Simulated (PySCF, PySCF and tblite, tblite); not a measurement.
# C8H8N2: a path driven as a shift of bonds, and NMR exchange

Aim: the barrier and rate of a shift of bonds in C8H8N2 (`Cc1cccc2cn[nH]c12`), and what it does to NMR lines.

Programs: PySCF 2.14.0 with density-fitted response routines of our own, and tblite 0.8.0. All values are computed, except where a source is named. Atoms count from 0 throughout.

## (1) The starting structure

18 atoms, charge 0, multiplicity 1; geometry from: force field or distance geometry start.

Bonds of the start (Å): C0–C1 1.49, C0–H10 1.09, C0–H11 1.10, C0–H12 1.11, C1–C2 1.39, C1–C9 1.41, C2–C3 1.39, C2–H13 1.10, C3–C4 1.40, C3–H14 1.08, C4–C5 1.39, C4–H15 1.08, C5–C6 1.42, C5–C9 1.40, C6–H16 1.08, C6–N7 1.34, N7–N8 1.34, N8–C9 1.37, N8–H17 1.01.

## (2) GFN2-xTB relaxation, start minimum

Job settings and geometry (Å):

```
{"job": {"xc": "GFN2-xTB", "basis": "xTB", "kind": "relax"}, "charge": 0, "multiplicity": 1}
C     -2.035000     0.627000     1.102300
C     -1.101100    -0.074400     0.172100
C     -1.540800    -0.537400    -1.068000
C     -0.710000    -1.191200    -1.974300
C      0.628500    -1.440900    -1.636500
C      1.107900    -0.998600    -0.404100
C      2.351900    -1.038600     0.273300
N      2.308600    -0.459100     1.483700
N      1.031400    -0.051700     1.571100
C      0.250400    -0.338600     0.476900
H     -1.558600     0.923000     2.035000
H     -2.431800     1.532100     0.624500
H     -2.889200    -0.023700     1.364300
H     -2.583200    -0.365800    -1.360800
H     -1.102600    -1.525300    -2.922000
H      1.276600    -1.955500    -2.330700
H      3.285700    -1.469400    -0.057100
H      0.738300     0.425800     2.414600
```

Command:

```
$ OMP_NUM_THREADS=1 python ens_run.py task.json out
```

This one command runs the whole study; its stages follow in the order run.

The log of the run:

```text
step      E/eV     max force
  0    -735.75471    2.872
  1    -735.86640    1.162
  2    -735.89042    0.418
  3    -735.90310    0.254
  4    -735.90881    0.185
  5    -735.91023    0.119
  6    -735.91131    0.092
  7    -735.91189    0.062
  8    -735.91212    0.039
  9    -735.91222    0.036
 10    -735.91231    0.029
 11    -735.91241    0.028
 12    -735.91249    0.018
 13    -735.91255    0.018
 14    -735.91258    0.019
 15    -735.91263    0.024
 16    -735.91269    0.026
 17    -735.91274    0.019
 18    -735.91278    0.019
 19    -735.91281    0.014
 20    -735.91284    0.014
 21    -735.91287    0.010
 22    -735.91288    0.009
 23    -735.91289    0.008
 24    -735.91290    0.006
 25    -735.91291    0.005
 26    -735.91291    0.003
 27    -735.81488    1.398
 28    -735.88839    0.716
 29    -735.91188    0.538
 30    -735.91653    0.265
 31    -735.91824    0.130
 32    -735.91865    0.059
 33    -735.91887    0.027
 34    -735.91894    0.024
 35    -735.91902    0.024
 36    -735.91909    0.020
 37    -735.91916    0.019
 38    -735.91922    0.018
 39    -735.91929    0.021
 40    -735.91937    0.026
 41    -735.91948    0.031
 42    -735.91960    0.037
 43    -735.91974    0.041
 44    -735.91991    0.041
 45    -735.92018    0.050
 46    -735.92056    0.055
 47    -735.92095    0.043
 48    -735.92126    0.045
 49    -735.92154    0.044
 50    -735.92192    0.054
 51    -735.92248    0.071
 52    -735.92319    0.072
 53    -735.92400    0.080
 54    -735.92486    0.082
 55    -735.92498    0.151
 56    -735.92629    0.161
 57    -735.92741    0.088
 58    -735.92867    0.058
 59    -735.93056    0.220
 60    -735.93239    0.077
 61    -735.93357    0.069
 62    -735.93304    0.233
 63    -735.93514    0.070
 64    -735.93573    0.068
 65    -735.93751    0.177
 66    -735.93884    0.112
 67    -735.93988    0.095
 68    -735.94156    0.081
 69    -735.94214    0.074
 70    -735.94304    0.076
 71    -735.94369    0.062
 72    -735.94417    0.041
 73    -735.94441    0.088
 74    -735.94475    0.056
 75    -735.94501    0.033
 76    -735.94529    0.031
 77    -735.94537    0.026
 78    -735.94555    0.022
 79    -735.94560    0.017
 80    -735.94564    0.016
 81    -735.94568    0.017
 82    -735.94574    0.017
 83    -735.94579    0.016
 84    -735.94584    0.020
 85    -735.94588    0.013
 86    -735.94592    0.014
 87    -735.94596    0.012
 88    -735.94598    0.013
 89    -735.94601    0.011
 90    -735.94603    0.010
 91    -735.94604    0.007
 92    -735.94605    0.006
 93    -735.94606    0.006
 94    -735.94607    0.007
 95    -735.94607    0.005
 96    -735.94608    0.004
 97    -735.94608    0.004
 98    -735.94608    0.003
```

Gain 0.191 eV; displacement 0.41 Å root mean square.

## (3) Relaxed scan, to the middle

Job settings and geometry (Å):

```
{"job": {"xc": "GFN2-xTB", "basis": "xTB", "coordinate": [["d", [17, 8], 1], ["d", [17, 7], -1]], "kind": "drive"}, "charge": 0, "multiplicity": 1}
C     -2.010655     0.638022     1.114798
C     -1.109371    -0.066090     0.147687
C     -1.515231    -0.465713    -1.106955
C     -0.658756    -1.125409    -2.000878
C      0.643131    -1.411915    -1.674140
C      1.096033    -1.022823    -0.410587
C      2.314429    -1.113199     0.312034
N      2.196783    -0.572105     1.496995
N      0.941026    -0.117524     1.603816
C      0.217879    -0.358859     0.479086
H     -1.603932     1.615623     1.374729
H     -2.998590     0.778520     0.684420
H     -2.111397     0.059881     2.033668
H     -2.530855    -0.265708    -1.417658
H     -1.044933    -1.411136    -2.968270
H      1.301213    -1.919572    -2.362390
H      3.243582    -1.547294     0.001376
H      0.645009     0.337449     2.450855
```

The log of the run:

```text
point  coordinate     E/eV
  0     -0.918     -735.87900
  1     -0.797     -735.67504
  2     -0.666     -735.32982
  3     -0.516     -734.83379
  4     -0.289     -734.24782
  5     -0.032     -733.85925
```

The highest point is number 5, 46.6 kcal/mol above the first.

## (4) Relaxed scan, from the middle, back

Job settings and geometry (Å):

```
{"job": {"xc": "GFN2-xTB", "basis": "xTB", "coordinate": [["d", [17, 8], 1], ["d", [17, 7], -1]], "kind": "drive"}, "charge": 0, "multiplicity": 1}
C     -2.092201     0.688110     1.054434
C     -1.169358    -0.026163     0.121227
C     -1.547288    -0.491513    -1.114421
C     -0.661998    -1.165367    -1.976707
C      0.637323    -1.409805    -1.624208
C      1.063769    -0.958757    -0.367451
C      2.271940    -1.002220     0.352680
N      2.152160    -0.344929     1.491019
N      0.824280     0.155446     1.595144
C      0.169610    -0.255992     0.485038
H     -1.670963     1.655693     1.321852
H     -3.069911     0.830036     0.601486
H     -2.208799     0.117910     1.975636
H     -2.564854    -0.337845    -1.444673
H     -1.030071    -1.497188    -2.937121
H      1.318191    -1.932578    -2.279005
H      3.200730    -1.468326     0.086997
H      1.367769    -0.514190     2.392259
```

The log of the run:

```text
point  coordinate     E/eV
  0     -0.268     -734.19814
  1     -0.427     -734.61664
  2     -0.559     -735.01529
  3     -0.672     -735.35131
  4     -0.774     -735.62139
  5     -0.863     -735.80085
  6     -0.948     -735.90834
  7     -1.029     -735.94529
```

## (5) Relaxed scan, from the middle, on

job is that of step 4.

The log of the run:

```text
point  coordinate     E/eV
  0      0.124     -733.84310
  1      0.368     -734.22774
  2      0.536     -734.76808
  3      0.651     -735.14017
  4      0.752     -735.41961
  5      0.847     -735.61237
  6      0.936     -735.72119
  7      1.022     -735.74747
```

Hardware: 1 thread of Arm Neoverse V1, shared host.

## (6) Nudged elastic band, leg 1

Job settings and geometry (Å):

```
{"job": {"xc": "GFN2-xTB", "basis": "xTB", "kind": "neb"}, "charge": 0, "multiplicity": 1}
C     -2.020239     0.624051     1.117312
C     -1.115794    -0.073687     0.148720
C     -1.521784    -0.477928    -1.104347
C     -0.662100    -1.130499    -2.000368
C      0.642985    -1.405886    -1.676759
C      1.095693    -1.012829    -0.414274
C      2.316555    -1.093217     0.305557
N      2.197419    -0.552532     1.490570
N      0.938536    -0.107345     1.599961
C      0.214491    -0.355439     0.477260
H     -1.615011     1.600588     1.383169
H     -3.007333     0.765346     0.685337
H     -2.122342     0.040764     2.032766
H     -2.539961    -0.286673    -1.411999
H     -1.047863    -1.418484    -2.967227
H      1.303827    -1.907848    -2.366638
H      3.248440    -1.520587    -0.006399
H      0.640881     0.345338     2.447636
```

The log of the run:

```text
image   E - E0 / eV
  0       0.0000
  1       0.1166
  2       0.8595
  3       2.1176
  4       1.0273
  5       0.2775
  6       0.1960
```

The highest point is number 3, 48.8 kcal/mol above the first.

## (7) Saddle search, leg 1

Job settings and geometry (Å):

```
{"job": {"xc": "GFN2-xTB", "basis": "xTB", "kind": "saddle"}, "charge": 0, "multiplicity": 1}
C     -1.929868     1.137705     1.062076
C     -1.006883     0.416081     0.134686
C     -1.382433    -0.041536    -1.102485
C     -0.496659    -0.719704    -1.963452
C      0.799976    -0.966111    -1.609860
C      1.229265    -0.523720    -0.348964
C      2.432482    -0.575186     0.369980
N      2.306183     0.089460     1.511732
N      0.978710     0.579555     1.617213
C      0.331708     0.177801     0.506889
H     -1.507275     2.105398     1.327066
H     -2.905794     1.284621     0.606250
H     -2.050813     0.569939     1.984024
H     -2.396249     0.121733    -1.438609
H     -0.865126    -1.050089    -2.924228
H      1.480911    -1.487789    -2.264611
H      3.364104    -1.036144     0.102772
H      1.617760    -0.082015     2.429522
```

The log of the run:

```text
step      E/eV     max force
  0    -733.82852   0.0468
  1    -733.82864   0.1556
  2    -733.82935   0.0366
  3    -733.82953   0.0576
  4    -733.82966   0.0075
  5    -733.82971   0.0058
  6    -733.82974   0.0372
  7    -733.82978   0.0081
  8    -733.82974   0.0396
  9    -733.82980   0.0044
 10    -733.82980   0.0108
 11    -733.82981   0.0000
lowest wavenumbers (cm-1): -1621.3 67.6 154.9 202.1 240.1 260.9
```

Point group C1; 1 imaginary mode, 1621i cm⁻¹, carried by H17. Steps downhill from it reached both ends.

## (8) Shieldings, start: PBE0/pcSseg-1

Job settings and geometry (Å):

```
{"job": {"kind": "nmr", "xc": "PBE0", "basis": "pcSseg-1", "pop": false}, "charge": 0, "multiplicity": 1}
C     -2.010655     0.638022     1.114798
C     -1.109371    -0.066090     0.147687
C     -1.515231    -0.465713    -1.106955
C     -0.658756    -1.125409    -2.000878
C      0.643131    -1.411915    -1.674140
C      1.096033    -1.022823    -0.410587
C      2.314429    -1.113199     0.312034
N      2.196783    -0.572105     1.496995
N      0.941026    -0.117524     1.603816
C      0.217879    -0.358859     0.479086
H     -1.603932     1.615623     1.374729
H     -2.998590     0.778520     0.684420
H     -2.111397     0.059881     2.033668
H     -2.530855    -0.265708    -1.417658
H     -1.044933    -1.411136    -2.968270
H      1.301213    -1.919572    -2.362390
H      3.243582    -1.547294     0.001376
H      0.645009     0.337449     2.450855
```

The log of the run:

```text
coarse grid: 15776 points
cycle   1  E = -418.5142128014  dE =  2.098e+00  |g| = 4.422e-01  |ddm| = 4.462e+00
cycle   2  E = -418.4820473874  dE =  3.217e-02  |g| = 5.839e-01  |ddm| = 1.248e+00
cycle   3  E = -418.5638269101  dE = -8.178e-02  |g| = 1.445e-01  |ddm| = 6.665e-01
cycle   4  E = -418.5685127493  dE = -4.686e-03  |g| = 4.587e-02  |ddm| = 1.946e-01
cycle   5  E = -418.5689629745  dE = -4.502e-04  |g| = 1.629e-02  |ddm| = 5.451e-02
cycle   6  E = -418.5690171232  dE = -5.415e-05  |g| = 4.616e-03  |ddm| = 1.924e-02
cycle   7  E = -418.5690216538  dE = -4.531e-06  |g| = 1.516e-03  |ddm| = 7.356e-03
final grid: 154624 points
cycle   8  E = -418.6242744413  dE = -4.661e-05  |g| = 7.960e-03  |ddm| = 6.295e-02
cycle   9  E = -418.6242712484  dE =  3.193e-06  |g| = 8.857e-03  |ddm| = 2.082e-02
cycle  10  E = -418.6242903519  dE = -1.910e-05  |g| = 1.768e-03  |ddm| = 1.109e-02
cycle  11  E = -418.6242911536  dE = -8.017e-07  |g| = 3.325e-04  |ddm| = 2.022e-03
cycle  12  E = -418.6242911755  dE = -2.192e-08  |g| = 1.570e-04  |ddm| = 4.656e-04
cycle  13  E = -418.6242911812  dE = -5.689e-09  |g| = 4.784e-05  |ddm| = 1.937e-04
cycle  14  E = -418.6242911817  dE = -4.937e-10  |g| = 1.683e-05  |ddm| = 5.987e-05
converged SCF energy = -418.6242911817

GIAO shielding tensors (ppm)
atom      isotropic    diamagn.    paramagn.     s11        s22        s33       span
  0 C      167.573     245.770     -78.197    153.756    159.778    189.185     35.429
  1 C       64.336     260.972    -196.636    -19.172     36.192    175.989    195.161
  2 C       55.890     251.372    -195.482    -45.685     54.074    159.281    204.966
  3 C       60.956     254.340    -193.383    -44.962     51.907    175.924    220.887
  4 C       62.892     248.064    -185.172    -34.335     45.826    177.184    211.519
  5 C       58.009     264.464    -206.455     -5.644     15.304    164.366    170.010
  6 C       48.833     244.415    -195.582    -38.507     54.361    130.645    169.152
  7 N      -84.438     320.028    -404.466   -345.867    -86.777    179.331    525.199
  8 N       71.450     328.979    -257.530    -23.505    108.211    129.643    153.147
  9 C       42.820     251.431    -208.611    -29.895     13.199    145.157    175.052
 10 H       28.973      29.926      -0.953     23.948     27.753     35.218     11.270
 11 H       29.130      29.230      -0.100     23.461     28.597     35.330     11.868
 12 H       28.973      28.948       0.025     23.951     27.748     35.220     11.269
 13 H       24.255      32.225      -7.970     19.707     24.520     28.538      8.831
 14 H       24.303      29.721      -5.418     19.911     25.907     27.089      7.178
 15 H       23.781      31.086      -7.305     19.102     25.273     26.968      7.866
 16 H       23.611      29.410      -5.799     19.818     24.697     26.318      6.500
 17 H       22.108      35.402     -13.294     14.213     25.522     26.591     12.379
```

It took 35 s on 1 thread of Arm Neoverse V1, shared host; peak memory 0.99 GiB.

This run: HOMO -6.40 eV, LUMO -0.76 eV; dipole 2.04 D.

## (9) Shieldings, saddle of leg 1: PBE0/pcSseg-1

Job settings and geometry (Å):

```
{"job": {"kind": "nmr", "xc": "PBE0", "basis": "pcSseg-1", "pop": false}, "charge": 0, "multiplicity": 1}
C     -1.929032     1.139691     1.061553
C     -1.005926     0.417109     0.134997
C     -1.386330    -0.054731    -1.095547
C     -0.502156    -0.737474    -1.954174
C      0.798763    -0.972952    -1.607023
C      1.230936    -0.516181    -0.352095
C      2.436697    -0.557952     0.362813
N      2.313777     0.110362     1.502130
N      0.982055     0.589943     1.614141
C      0.334331     0.185812     0.504365
H     -1.442696     2.034363     1.444831
H     -2.851059     1.414461     0.555576
H     -2.173727     0.507454     1.915300
H     -2.403299     0.101921    -1.426996
H     -0.874850    -1.078862    -2.909008
H      1.477766    -1.497642    -2.261903
H      3.372813    -1.007646     0.094969
H      1.621936    -0.077677     2.416072
```

The log of the run:

```text
coarse grid: 15776 points
cycle   1  E = -418.4333022300  dE =  2.112e+00  |g| = 4.259e-01  |ddm| = 4.459e+00
cycle   2  E = -418.4154198135  dE =  1.788e-02  |g| = 4.984e-01  |ddm| = 1.133e+00
cycle   3  E = -418.4765488951  dE = -6.113e-02  |g| = 1.546e-01  |ddm| = 7.138e-01
cycle   4  E = -418.4822895454  dE = -5.741e-03  |g| = 3.711e-02  |ddm| = 2.187e-01
cycle   5  E = -418.4825531897  dE = -2.636e-04  |g| = 1.401e-02  |ddm| = 3.990e-02
cycle   6  E = -418.4825910862  dE = -3.790e-05  |g| = 6.754e-03  |ddm| = 2.003e-02
cycle   7  E = -418.4826018045  dE = -1.072e-05  |g| = 2.104e-03  |ddm| = 9.263e-03
cycle   8  E = -418.4826027456  dE = -9.411e-07  |g| = 4.018e-04  |ddm| = 2.191e-03
final grid: 154624 points
cycle   9  E = -418.5374056335  dE = -5.018e-05  |g| = 7.307e-03  |ddm| = 5.892e-02
cycle  10  E = -418.5374060155  dE = -3.820e-07  |g| = 7.361e-03  |ddm| = 1.874e-02
cycle  11  E = -418.5374192542  dE = -1.324e-05  |g| = 1.421e-03  |ddm| = 9.315e-03
cycle  12  E = -418.5374197307  dE = -4.765e-07  |g| = 4.304e-04  |ddm| = 1.882e-03
cycle  13  E = -418.5374197720  dE = -4.126e-08  |g| = 1.303e-04  |ddm| = 5.765e-04
cycle  14  E = -418.5374197755  dE = -3.485e-09  |g| = 3.140e-05  |ddm| = 1.229e-04
cycle  15  E = -418.5374197756  dE = -1.694e-10  |g| = 1.347e-05  |ddm| = 3.985e-05
converged SCF energy = -418.5374197756

GIAO shielding tensors (ppm)
atom      isotropic    diamagn.    paramagn.     s11        s22        s33       span
  0 C      166.283     244.044     -77.761    152.810    159.390    186.650     33.840
  1 C       51.248     259.731    -208.483    -39.081     20.217    172.608    211.689
  2 C       55.006     251.734    -196.728    -47.014     53.023    159.009    206.022
  3 C       56.398     254.480    -198.082    -51.368     45.428    175.134    226.501
  4 C       62.890     248.180    -185.290    -35.458     47.949    176.180    211.638
  5 C       46.279     264.781    -218.502    -16.507     -3.828    159.171    175.678
  6 C       39.128     244.941    -205.813    -44.729     33.622    128.490    173.219
  7 N      -30.640     326.073    -356.713   -210.742    -89.976    208.799    419.541
  8 N      -27.215     322.730    -349.945   -183.042    -82.727    184.124    367.166
  9 C       26.924     249.756    -222.832    -34.187    -21.406    136.366    170.553
 10 H       28.273      28.497      -0.224     22.620     28.124     34.074     11.454
 11 H       29.252      28.664       0.587     23.641     28.846     35.268     11.626
 12 H       28.762      28.118       0.644     24.210     26.830     35.246     11.037
 13 H       24.105      32.262      -8.157     19.602     24.206     28.506      8.904
 14 H       24.094      29.905      -5.811     19.873     25.335     27.073      7.199
 15 H       23.591      31.055      -7.464     18.736     25.012     27.025      8.289
 16 H       22.997      29.947      -6.949     19.191     23.921     25.880      6.689
 17 H       17.142      27.158     -10.016      3.178     22.601     25.647     22.469
```

Wall time 44 s (1 thread of Arm Neoverse V1, shared host); peak memory 0.99 GiB.

This run: HOMO -6.56 eV, LUMO -1.32 eV; dipole 1.97 D.

Orbitals, density, ELF and potential are computed afterwards from the orbital file.

Frontier orbitals at PBE0/pcSseg-1, with the share of their density that lies nearest to each atom:

```
orbital  energy (eV)                                      lies on
   HOMO        -6.56     C1, C4 about 18 % each; N8 15 %; C6 12 %
   LUMO        -1.32  C1, C4, C6 about 14 % each; N7 13 %; N8 9 %
```

ELF in a plane through or near 15 of the atoms.

Ten even steps from '0' (0.00) to '9' (1.00):
```
0000000000000000000000000000
0000000000000000000000000000
0000000000000000000000000000
0000000000000000000000000000
0000001453101440000000000000
0000003798526982000000000000
0000001684553771024420000000
0000000374664540046641000000
0003999653214356572589940000
0004999828768285488799970000
0000798457336444352179940000
0000000004895026663100000000
0000000478197777279992000000
0000005999958237479995000000
0000004999713897105860000000
0000000375004999400000000000
0000000000004999400000000000
0000000000000010000000000000
0000000000000000000000000000
0000000000000000000000000000
```
The map spans 12.2 Å across and 11.6 Å up, centred on the molecule. Atoms in the plane (x, y in Å): C0 (2.3, 0.9), C1 (1.1, 0.0), C2 (1.2, -1.3), C3 (0.0, -2.1), C4 (-1.2, -1.6), C5 (-1.4, -0.2), C6 (-2.4, 0.7), N7 (-2.0, 1.9), N8 (-0.6, 1.9), C9 (-0.2, 0.6), H11 (3.2, 0.4), H13 (2.1, -1.8), H14 (0.2, -3.2), H15 (-2.1, -2.3), H16 (-3.5, 0.5).

On the surface of density 0.002 e/bohr³ the electrostatic potential runs from -1.34 V near N8 to 1.25 V near H17.

(Continued in part 2 of 2.)
